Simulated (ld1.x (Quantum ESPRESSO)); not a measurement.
# Pseudopotential generation for S: TM, PBEsol

Task: generate the file, and judge it by its errors in other configurations, its logarithmic derivatives, its ghosts and its cutoff.

The numbers are computed with ld1.x (Quantum ESPRESSO) 7.5 (PBEsol, scalar-relativistic, spin-unpolarised reference atom).

### Step 1. Starting point

The settings as typed:

```json
{
  "element": "sulfur (S, Z = 16)",
  "type": "norm-conserving Troullier–Martins (Kleinman–Bylander form)",
  "frozen core": "[Ne]",
  "valence charge": "6",
  "reference configuration": "3s1.75 3p4.25",
  "partial waves": "3s (bound): rc 1.55 bohr; 3d channel at -0.1 Ry: rc 1.55 bohr; 3p (bound): rc 1.10 bohr",
  "local potential": "the p channel",
  "core correction": "a·sin(br)/r model core inside 0.70 bohr"
}
```

The nodes and maxima of the atom's own shells, from an earlier all-electron run, set the scale for the radii.

All-electron outer shells of the reference configuration (PBEsol, scalar-relativistic, ld1.x):

| shell | level (eV) | outermost node (bohr) | outermost maximum (bohr) |
| --- | --- | --- | --- |
| 2s | -211.61 | 0.13 | 0.39 |
| 2p | -156.68 | – | 0.33 |
| 3s | -17.37 | 0.60 | 1.40 |
| 3p | -7.12 | 0.58 | 1.59 |

### Step 2. Generation

Input file S.in:

```
 &input
   title='S', zed=16., rel=1, dft='PBESOL', iswitch=3,
   config='[Ne] 3s1.75 3p4.25 3d-2',
   nld=3, rlderiv=1.70, eminld=-3.0, emaxld=5.0, deld=0.02
 /
 &inputp
   pseudotype=2, tm=.true., lloc=1,
   nlcc=.true., rcore=0.70,
   file_pseudopw='S.UPF', file_wfcaegen='ae.wfc', file_wfcncgen='nc.wfc', file_beta='beta', file_chi='chi'
 /
3
3S  1  0   1.75   0.00  1.55  1.55  0.0
3D  3  2  -2.00  -0.10  1.55  1.55  0.0
3P  2  1   4.25   0.00  1.10  1.10  0.0
 &test
   configts(1)='3s1.75 3p4.25'
 /
```

The run is started by

```sh
ld1.x < S.in > S.out
```

The output, S.out (without the banner and most projector matrices):

```text
     Program LD1 v.7.5
     --------------------------- All-electron run ----------------------------

     S
     scalar relativistic calculation

     atomic number is 16.00
     dft =PBESOL   lsd =0 sic =0 latt =0  beta=0.20 tr2=1.0E-14
     Exchange-correlation= PBESOL
                           (   1   4  10   8   0   0   0)
     mesh =1151 r(mesh) =  99.72449 a.u. xmin = -7.00 dx = 0.01250
     1 Ry =  13.60569312 eV, c = 137.03599908

     n l     nl                  e(Ry)          e(Ha)          e(eV)
     1 0     1S 1( 2.00)      -176.5523       -88.2762     -2402.1170
     2 0     2S 1( 2.00)       -15.5529        -7.7764      -211.6080
     2 1     2P 1( 6.00)       -11.5158        -5.7579      -156.6807
     3 0     3S 1( 1.75)        -1.2766        -0.6383       -17.3685
     3 1     3P 1( 4.25)        -0.5233        -0.2617        -7.1200

     final scf error:  4.8E-15 reached in  23 iterations

     Etot =    -796.624294 Ry,    -398.312147 Ha,  -10838.625682 eV

     Ekin =     799.498751 Ry,     399.749375 Ha,   10877.734657 eV
     Encl =   -1900.534414 Ry,    -950.267207 Ha,  -25858.088013 eV
     Eh   =     353.997144 Ry,     176.998572 Ha,    4816.376502 eV
     Exc  =     -49.585774 Ry,     -24.792887 Ha,    -674.648828 eV

     normalization and overlap integrals

     s(1S/1S) =  1.000000  <r> =   0.0970  <r2> =    0.0127  r(max) =   0.0633
     s(2S/2S) =  1.000000  <r> =   0.4797  <r2> =    0.2738  r(max) =   0.3877
     s(2P/2P) =  1.000000  <r> =   0.4429  <r2> =    0.2453  r(max) =   0.3254
     s(3S/3S) =  1.000000  <r> =   1.6924  <r2> =    3.3346  r(max) =   1.4048
     s(3P/3P) =  1.000000  <r> =   2.0611  <r2> =    5.1151  r(max) =   1.5919

     ------------------------ End of All-electron run ------------------------

     --------------------- Generating NC pseudopotential ---------------------

      Generating local pot.: lloc=1, matching radius rcloc =   1.1000

      Computing core charge for nlcc:

       r > 0.71 : true rho core
       r < 0.71 : rho core = a sin(br)/r    a=  14.88  b=   3.68

      Integrated core pseudo-charge :   3.99

      Wfc   3S  rcut= 1.533  Using Troullier-Martins method

      Wfc   3D  rcut= 1.533  Using Troullier-Martins method

     ------------------- End of pseudopotential generation -------------------

     [... the all-electron block is printed once more ...]


     Computing logarithmic derivative in   1.70520
     Computing logarithmic derivative in   1.70520
     Computing the partial wave expansion
     R is outside the sphere for l=    0 j= 0.00
       no projector for channel:   1
     R is outside the sphere for l=    2 j= 0.00

     ---------------------- Testing the pseudopotential ----------------------

     S
     scalar relativistic calculation

     atomic number is 16.00   valence charge is  6.00
     dft =PBESOL   lsd =0 sic =0 latt =0  beta=0.20 tr2=1.0E-14
     mesh =1151 r(mesh) =  99.72449 xmin = -7.00 dx = 0.01250

     n l     nl             e AE (Ry)        e PS (Ry)    De AE-PS (Ry)
     1 0     3S   1( 1.75)       -1.27656       -1.27657        0.00001
     2 1     3P   1( 4.25)       -0.52331       -0.52329       -0.00002

     eps = 3.6E-15  iter = 23

     Etot =    -796.624294 Ry,    -398.312147 Ha,  -10838.625682 eV
     Etotps =   -27.640319 Ry,     -13.820160 Ha,    -376.065701 eV

     Ekin =       7.747778 Ry,       3.873889 Ha,     105.413884 eV
     Encl =     -40.450128 Ry,     -20.225064 Ha,    -550.352028 eV
     Ehrt =      16.710794 Ry,       8.355397 Ha,     227.361934 eV
     Ecxc =     -12.171652 Ry,      -6.085826 Ha,    -165.603755 eV
     (Ecc =      -7.597668 Ry,      -3.798834 Ha,    -103.371534 eV)
     Epseu=       0.522889 Ry,       0.261444 Ha,       7.114264 eV

     ---------------------- End of pseudopotential test ----------------------
```

Wall time 1.1 s (1 thread of Neoverse-V1, shared host). (Generation and the later configuration tests together.)

Partial waves on a coarse radial grid (AE all-electron, PS pseudo):

| r (bohr) | 3p AE | 3p PS | 3s AE | 3s PS |
| --- | --- | --- | --- | --- |
| 0.078 | -0.1170 | 0.0117 | 0.1762 | 0.0293 |
| 0.155 | -0.2590 | 0.0438 | -0.0981 | 0.0592 |
| 0.232 | -0.3272 | 0.0893 | -0.3210 | 0.0912 |
| 0.310 | -0.3202 | 0.1398 | -0.4073 | 0.1267 |
| 0.388 | -0.2582 | 0.1860 | -0.3751 | 0.1666 |
| 0.465 | -0.1646 | 0.2229 | -0.2682 | 0.2112 |
| 0.542 | -0.0552 | 0.2519 | -0.1220 | 0.2620 |
| 0.620 | 0.0599 | 0.2779 | 0.0402 | 0.3203 |
| 0.698 | 0.1717 | 0.3071 | 0.1995 | 0.3853 |
| 0.775 | 0.2743 | 0.3448 | 0.3440 | 0.4549 |
| 0.852 | 0.3667 | 0.3945 | 0.4705 | 0.5279 |
| 0.930 | 0.4489 | 0.4555 | 0.5784 | 0.6017 |
| 1.008 | 0.5194 | 0.5200 | 0.6658 | 0.6711 |
| 1.085 | 0.5777 | 0.5777 | 0.7328 | 0.7311 |
| 1.162 | 0.6253 | 0.6253 | 0.7820 | 0.7792 |
| 1.240 | 0.6631 | 0.6631 | 0.8156 | 0.8139 |
| 1.318 | 0.6916 | 0.6916 | 0.8348 | 0.8342 |
| 1.395 | 0.7114 | 0.7114 | 0.8418 | 0.8417 |
| 1.472 | 0.7240 | 0.7240 | 0.8389 | 0.8389 |
| 1.550 | 0.7304 | 0.7304 | 0.8278 | 0.8278 |
| 1.628 | 0.7312 | 0.7312 | 0.8099 | 0.8099 |
| 1.705 | 0.7274 | 0.7274 | 0.7871 | 0.7871 |
| 1.782 | 0.7198 | 0.7198 | 0.7605 | 0.7605 |
| 1.860 | 0.7088 | 0.7088 | 0.7306 | 0.7306 |
| 1.938 | 0.6952 | 0.6952 | 0.6987 | 0.6987 |
| 2.015 | 0.6796 | 0.6796 | 0.6660 | 0.6660 |

### Step 3. Testing the new file in other configurations

Input file S.test.in:

```
 &input
   title='S', zed=16., rel=1, dft='PBESOL', iswitch=2,
   config='[Ne] 3s1.75 3p4.25 3d-2'
 /
 &test
   file_pseudo='S.UPF', nconf=8,
   configts(1)='3s1.75 3p4.25',
   configts(2)='3s2 3p4',
   configts(3)='3s2 3p3',
   configts(4)='3s2 3p2',
   configts(5)='3s1 3p4',
   configts(6)='3s2 3p4.3',
   configts(7)='3s0 3p6',
   configts(8)='3s1 3p5'
 /
```

The run is started by

```sh
ld1.x < S.test.in > S.test.out
```

S.test.out, the pseudopotential blocks:

```text
     ---------------------- Testing the pseudopotential ----------------------

     S
     scalar relativistic calculation

     atomic number is 16.00   valence charge is  6.00
     dft =PBESOL   lsd =0 sic =0 latt =0  beta=0.20 tr2=1.0E-14
     mesh =1151 r(mesh) =  99.72449 xmin = -7.00 dx = 0.01250

     n l     nl             e AE (Ry)        e PS (Ry)    De AE-PS (Ry)
     1 0     3S   1( 1.75)       -1.27656       -1.27657        0.00001
     2 1     3P   1( 4.25)       -0.52331       -0.52329       -0.00002

     eps = 4.9E-15  iter = 23

     Etot =    -796.624294 Ry,    -398.312147 Ha,  -10838.625681 eV
     Etotps =   -27.640319 Ry,     -13.820160 Ha,    -376.065702 eV

     Ekin =       7.747777 Ry,       3.873889 Ha,     105.413883 eV
     Encl =     -40.450128 Ry,     -20.225064 Ha,    -550.352028 eV
     Ehrt =      16.710794 Ry,       8.355397 Ha,     227.361935 eV
     Ecxc =     -12.171652 Ry,      -6.085826 Ha,    -165.603755 eV
     (Ecc =      -7.597668 Ry,      -3.798834 Ha,    -103.371534 eV)
     Epseu=       0.522889 Ry,       0.261444 Ha,       7.114264 eV

     ---------------------- End of pseudopotential test ----------------------

     ---------------------- Testing the pseudopotential ----------------------

     S
     scalar relativistic calculation

     atomic number is 16.00   valence charge is  6.00
     dft =PBESOL   lsd =0 sic =0 latt =0  beta=0.20 tr2=1.0E-14
     mesh =1151 r(mesh) =  99.72449 xmin = -7.00 dx = 0.01250

     n l     nl             e AE (Ry)        e PS (Ry)    De AE-PS (Ry)
     1 0     3S   1( 2.00)       -1.26374       -1.26387        0.00013
     2 1     3P   1( 4.00)       -0.51289       -0.51292        0.00003

     eps = 4.6E-15  iter = 24

     Etot =    -796.812305 Ry,    -398.406152 Ha,  -10841.183695 eV
     Etotps =   -27.828349 Ry,     -13.914174 Ha,    -378.623975 eV
     dEtot_ae =      -0.188011 Ry
     dEtot_ps =      -0.188030 Ry,   Delta E=       0.000019 Ry

     Ekin =       7.534876 Ry,       3.767438 Ha,     102.517217 eV
     Encl =     -40.548647 Ry,     -20.274323 Ha,    -551.692444 eV
     Ehrt =      16.781987 Ry,       8.390993 Ha,     228.330560 eV
     Ecxc =     -12.189536 Ry,      -6.094768 Ha,    -165.847079 eV
     (Ecc =      -7.597668 Ry,      -3.798834 Ha,    -103.371534 eV)
     Epseu=       0.592970 Ry,       0.296485 Ha,       8.067772 eV

     ---------------------- End of pseudopotential test ----------------------

     ---------------------- Testing the pseudopotential ----------------------

     S
     scalar relativistic calculation

     atomic number is 16.00   valence charge is  6.00
     dft =PBESOL   lsd =0 sic =0 latt =0  beta=0.20 tr2=1.0E-14
     mesh =1151 r(mesh) =  99.72449 xmin = -7.00 dx = 0.01250

     n l     nl             e AE (Ry)        e PS (Ry)    De AE-PS (Ry)
     1 0     3S   1( 2.00)       -2.02549       -2.02443       -0.00106
     2 1     3P   1( 3.00)       -1.23152       -1.23066       -0.00087

     eps = 2.0E-16  iter = 14

     Etot =    -795.949928 Ry,    -397.974964 Ha,  -10829.450459 eV
     Etotps =   -26.966241 Ry,     -13.483121 Ha,    -366.894403 eV
     dEtot_ae =       0.674366 Ry
     dEtot_ps =       0.674078 Ry,   Delta E=       0.000288 Ry

     Ekin =       6.884368 Ry,       3.442184 Ha,      93.666600 eV
     Encl =     -35.502451 Ry,     -17.751226 Ha,    -483.035454 eV
     Ehrt =      12.570183 Ry,       6.285092 Ha,     171.026054 eV
     Ecxc =     -11.567934 Ry,      -5.783967 Ha,    -157.389759 eV
     (Ecc =      -7.597668 Ry,      -3.798834 Ha,    -103.371534 eV)
     Epseu=       0.649593 Ry,       0.324796 Ha,       8.838157 eV

     ---------------------- End of pseudopotential test ----------------------

     ---------------------- Testing the pseudopotential ----------------------

     S
     scalar relativistic calculation

     atomic number is 16.00   valence charge is  6.00
     dft =PBESOL   lsd =0 sic =0 latt =0  beta=0.20 tr2=1.0E-14
     mesh =1151 r(mesh) =  99.72449 xmin = -7.00 dx = 0.01250

     n l     nl             e AE (Ry)        e PS (Ry)    De AE-PS (Ry)
     1 0     3S   1( 2.00)       -2.88994       -2.88657       -0.00337
     2 1     3P   1( 2.00)       -2.05324       -2.05048       -0.00276

     eps = 8.3E-15  iter = 10

     Etot =    -794.315237 Ry,    -397.157619 Ha,  -10807.209364 eV
     Etotps =   -25.333182 Ry,     -12.666591 Ha,    -344.675497 eV
     dEtot_ae =       2.309057 Ry
     dEtot_ps =       2.307138 Ry,   Delta E=       0.001919 Ry

     Ekin =       5.807210 Ry,       2.903605 Ha,      79.011116 eV
     Encl =     -29.619271 Ry,     -14.809635 Ha,    -402.990709 eV
     Ehrt =       8.592983 Ry,       4.296491 Ha,     116.913485 eV
     Ecxc =     -10.844964 Ry,      -5.422482 Ha,    -147.553257 eV
     (Ecc =      -7.597668 Ry,      -3.798834 Ha,    -103.371534 eV)
     Epseu=       0.730861 Ry,       0.365430 Ha,       9.943868 eV

     ---------------------- End of pseudopotential test ----------------------

     ---------------------- Testing the pseudopotential ----------------------

     S
     scalar relativistic calculation

     atomic number is 16.00   valence charge is  6.00
     dft =PBESOL   lsd =0 sic =0 latt =0  beta=0.20 tr2=1.0E-14
     mesh =1151 r(mesh) =  99.72449 xmin = -7.00 dx = 0.01250

     n l     nl             e AE (Ry)        e PS (Ry)    De AE-PS (Ry)
     1 0     3S   1( 1.00)       -2.07407       -2.07234       -0.00173
     2 1     3P   1( 4.00)       -1.27364       -1.27239       -0.00124

     eps = 1.4E-15  iter = 14

     Etot =    -795.152700 Ry,    -397.576350 Ha,  -10818.603624 eV
     Etotps =   -26.169342 Ry,     -13.084671 Ha,    -356.052042 eV
     dEtot_ae =       1.471594 Ry
     dEtot_ps =       1.470977 Ry,   Delta E=       0.000617 Ry

     Ekin =       7.822332 Ry,       3.911166 Ha,     106.428252 eV
     Encl =     -35.158320 Ry,     -17.579160 Ha,    -478.353306 eV
     Ehrt =      12.334859 Ry,       6.167429 Ha,     167.824305 eV
     Ecxc =     -11.501343 Ry,      -5.750672 Ha,    -156.483744 eV
     (Ecc =      -7.597668 Ry,      -3.798834 Ha,    -103.371534 eV)
     Epseu=       0.333129 Ry,       0.166564 Ha,       4.532451 eV

     ---------------------- End of pseudopotential test ----------------------

     ---------------------- Testing the pseudopotential ----------------------

     S
     scalar relativistic calculation

     atomic number is 16.00   valence charge is  6.00
     dft =PBESOL   lsd =0 sic =0 latt =0  beta=0.20 tr2=1.0E-14
     mesh =1151 r(mesh) =  99.72449 xmin = -7.00 dx = 0.01250

     n l     nl             e AE (Ry)        e PS (Ry)    De AE-PS (Ry)
     1 0     3S   1( 2.00)       -1.06098       -1.06126        0.00028
     2 1     3P   1( 4.30)       -0.32252       -0.32265        0.00012

     eps = 3.3E-15  iter = 30

     Etot =    -796.937269 Ry,    -398.468634 Ha,  -10842.883919 eV
     Etotps =   -27.953349 Ry,     -13.976675 Ha,    -380.324689 eV
     dEtot_ae =      -0.312975 Ry
     dEtot_ps =      -0.313030 Ry,   Delta E=       0.000055 Ry

     Ekin =       7.648331 Ry,       3.824166 Ha,     104.060847 eV
     Encl =     -41.860057 Ry,     -20.930028 Ha,    -569.535086 eV
     Ehrt =      18.025785 Ry,       9.012893 Ha,     245.253300 eV
     Ecxc =     -12.348332 Ry,      -6.174166 Ha,    -168.007620 eV
     (Ecc =      -7.597668 Ry,      -3.798834 Ha,    -103.371534 eV)
     Epseu=       0.580924 Ry,       0.290462 Ha,       7.903870 eV

     ---------------------- End of pseudopotential test ----------------------

     ---------------------- Testing the pseudopotential ----------------------

     S
     scalar relativistic calculation

     atomic number is 16.00   valence charge is  6.00
     dft =PBESOL   lsd =0 sic =0 latt =0  beta=0.20 tr2=1.0E-14
     mesh =1151 r(mesh) =  99.72449 xmin = -7.00 dx = 0.01250

     n l     nl             e AE (Ry)        e PS (Ry)    De AE-PS (Ry)
     1 0     3S   1( 0.00)       -1.35969       -1.35878       -0.00091
     2 1     3P   1( 6.00)       -0.59120       -0.59074       -0.00046

     eps = 9.0E-15  iter = 21

     Etot =    -795.292426 Ry,    -397.646213 Ha,  -10820.504693 eV
     Etotps =   -26.308783 Ry,     -13.154392 Ha,    -357.949231 eV
     dEtot_ae =       1.331868 Ry
     dEtot_ps =       1.331536 Ry,   Delta E=       0.000332 Ry

     Ekin =       9.317256 Ry,       4.658628 Ha,     126.767726 eV
     Encl =     -39.828023 Ry,     -19.914011 Ha,    -541.887854 eV
     Ehrt =      16.264590 Ry,       8.132295 Ha,     221.291025 eV
     Ecxc =     -12.062607 Ry,      -6.031303 Ha,    -164.120128 eV
     (Ecc =      -7.597668 Ry,      -3.798834 Ha,    -103.371534 eV)

     ---------------------- End of pseudopotential test ----------------------

     ---------------------- Testing the pseudopotential ----------------------

     S
     scalar relativistic calculation

     atomic number is 16.00   valence charge is  6.00
     dft =PBESOL   lsd =0 sic =0 latt =0  beta=0.20 tr2=1.0E-14
     mesh =1151 r(mesh) =  99.72449 xmin = -7.00 dx = 0.01250

     n l     nl             e AE (Ry)        e PS (Ry)    De AE-PS (Ry)
     1 0     3S   1( 1.00)       -1.31351       -1.31314       -0.00036
     2 1     3P   1( 5.00)       -0.55342       -0.55322       -0.00020

     eps = 8.6E-15  iter = 22

     Etot =    -796.056770 Ry,    -398.028385 Ha,  -10830.904127 eV
     Etotps =   -27.072834 Ry,     -13.536417 Ha,    -368.344672 eV
     dEtot_ae =       0.567524 Ry
     dEtot_ps =       0.567485 Ry,   Delta E=       0.000039 Ry

     Ekin =       8.403957 Ry,       4.201978 Ha,     114.341656 eV
     Encl =     -40.169818 Ry,     -20.084909 Ha,    -546.538220 eV
     Ehrt =      16.509092 Ry,       8.254546 Ha,     224.617634 eV
     Ecxc =     -12.121628 Ry,      -6.060814 Ha,    -164.923145 eV
     (Ecc =      -7.597668 Ry,      -3.798834 Ha,    -103.371534 eV)
     Epseu=       0.305563 Ry,       0.152782 Ha,       4.157403 eV

     ---------------------- End of pseudopotential test ----------------------
```

Excitation and ionisation energies from 3s1.75 3p4.25, with the error of the potential.

```csv
valence configuration,charge,ΔE all-electron (eV),error AE − PS (meV)
3s2 3p4,0,-2.558,+0.3
3s2 3p3,+1,9.175,+3.9
3s2 3p2,+2,31.416,+26
3s1 3p4,+1,20.022,+8.4
3s2 3p4.3,-0.3,-4.258,+0.7
3s0 3p6,0,18.121,+4.5
3s1 3p5,0,7.722,+0.5
```

### Step 4. Scattering by logarithmic derivatives

Taken from the files of the generation run. The phase is arctan(r·u′/u) with u = r·R, unwrapped, with energies in Ry. A pole is an energy at which the radial function vanishes at the test radius. The pseudo phase is shifted by a multiple of π to meet the all-electron one at the reference energy. Levels narrower than the energy grid can be missing from the poles. The last column is the largest difference on the grid between −1 and +1 Ry.

| channel | radius (bohr) | reference (Ry) | poles AE | poles PS | window around the reference with phases within 0.05 rad (Ry) | largest difference near zero (rad) |
| --- | --- | --- | --- | --- | --- | --- |
| s | 1.71 | -1.28 | 2.21 | 2.00 | below 4.2 | 0.008 |
| p | 1.71 | -0.52 | 3.39 | 3.03 | below 4.3 | 0.009 |
| d | 1.71 | -0.10 | 4.25 | 4.37 | the whole range | 0.002 |

Phases (rad) along the scan:

| E (Ry) | p AE | p PS | s AE | s PS |
| --- | --- | --- | --- | --- |
| -3.00 | 1.108 | 1.104 | 0.889 | 0.884 |
| -2.52 | 1.035 | 1.030 | 0.677 | 0.673 |
| -2.04 | 0.925 | 0.921 | 0.300 | 0.297 |
| -1.56 | 0.748 | 0.745 | -0.271 | -0.271 |
| -1.08 | 0.440 | 0.437 | -0.784 | -0.784 |
| -0.60 | -0.066 | -0.066 | -1.089 | -1.091 |
| -0.12 | -0.619 | -0.620 | -1.263 | -1.267 |
| 0.36 | -0.988 | -0.994 | -1.371 | -1.377 |
| 0.84 | -1.200 | -1.209 | -1.445 | -1.453 |
| 1.32 | -1.329 | -1.340 | -1.499 | -1.509 |
| 1.80 | -1.414 | -1.429 | -1.541 | -1.554 |
| 2.28 | -1.475 | -1.494 | -1.575 | -1.592 |
| 2.76 | -1.522 | -1.545 | -1.605 | -1.627 |
| 3.24 | -1.560 | -1.589 | -1.632 | -1.661 |
| 3.72 | -1.593 | -1.630 | -1.657 | -1.695 |
| 4.20 | -1.622 | -1.671 | -1.682 | -1.733 |
| 4.68 | -1.650 | -1.714 | -1.707 | -1.778 |

### Step 5. Plane-wave convergence, by spherical Bessel functions

This step uses the generator's waves and projectors in a separate script. Basis: spherical Bessel functions vanishing at 20 bohr, q² up to the cutoff; potential fixed at the reference.

All-electron valence levels (Ry): 3s -1.2766, 3p -0.5233. The lowest levels of each channel (Ry) by cutoff; the last column sums, over occupied levels, occupation times the distance from the level at 400 Ry. A positive value at high cutoff is not a bound level.

| cutoff (Ry) | s #1 | d #1 | p #1 | f #1 | Σ f·Δε (mRy) |
| --- | --- | --- | --- | --- | --- |
| 8 | -1.1526 | 0.0714 | -0.4660 | 0.1176 | 460.3 |
| 21 | -1.2698 | 0.0712 | -0.4757 | 0.1176 | 214.3 |
| 40 | -1.2735 | 0.0711 | -0.4793 | 0.1176 | 192.3 |
| 70 | -1.2764 | 0.0711 | -0.5121 | 0.1176 | 47.6 |
| 90 | -1.2765 | 0.0711 | -0.5215 | 0.1176 | 7.5 |
| 110 | -1.2766 | 0.0711 | -0.5228 | 0.1176 | 2.1 |
| 160 | -1.2766 | 0.0711 | -0.5232 | 0.1176 | 0.6 |
| 200 | -1.2766 | 0.0711 | -0.5232 | 0.1176 | 0.4 |
| 400 | -1.2766 | 0.0711 | -0.5233 | 0.1176 | 0.0 |

The sum stays within 10 mRy from 90 Ry and within 1 mRy from 160 Ry. The sum leaves out empty levels, which can need more. Ghost test: no level below the all-electron spectrum of its channel (s, d, p, f tested).

### Step 6. Outcome

| quantity | value |
| --- | --- |
| cutoffs for 10 and 1 mRy, occupied levels | 90 Ry and 160 Ry |
| bound ghosts | none found |
| largest test error (AE − PS) | +26 meV, for 3s2 3p2 |
| largest phase difference near zero energy, channels read | 0.009 rad |

What this shows: The worst unpolarised test, 3s2 3p2, is off by 26 meV on 31.4 eV; by total energies transferability rates as fair. By its cutoff, 90 Ry for the looser tolerance, it is hard. The slowest occupied level is 3p: taken alone it needs 100 Ry to come within 1 mRy, against 50 Ry for 3s. The Bessel-basis test finds no level below the valence levels. Near zero energy the phases of the channels with partial waves agree within 0.009 rad. These are tests on the free atom; a crystal test is still owed.
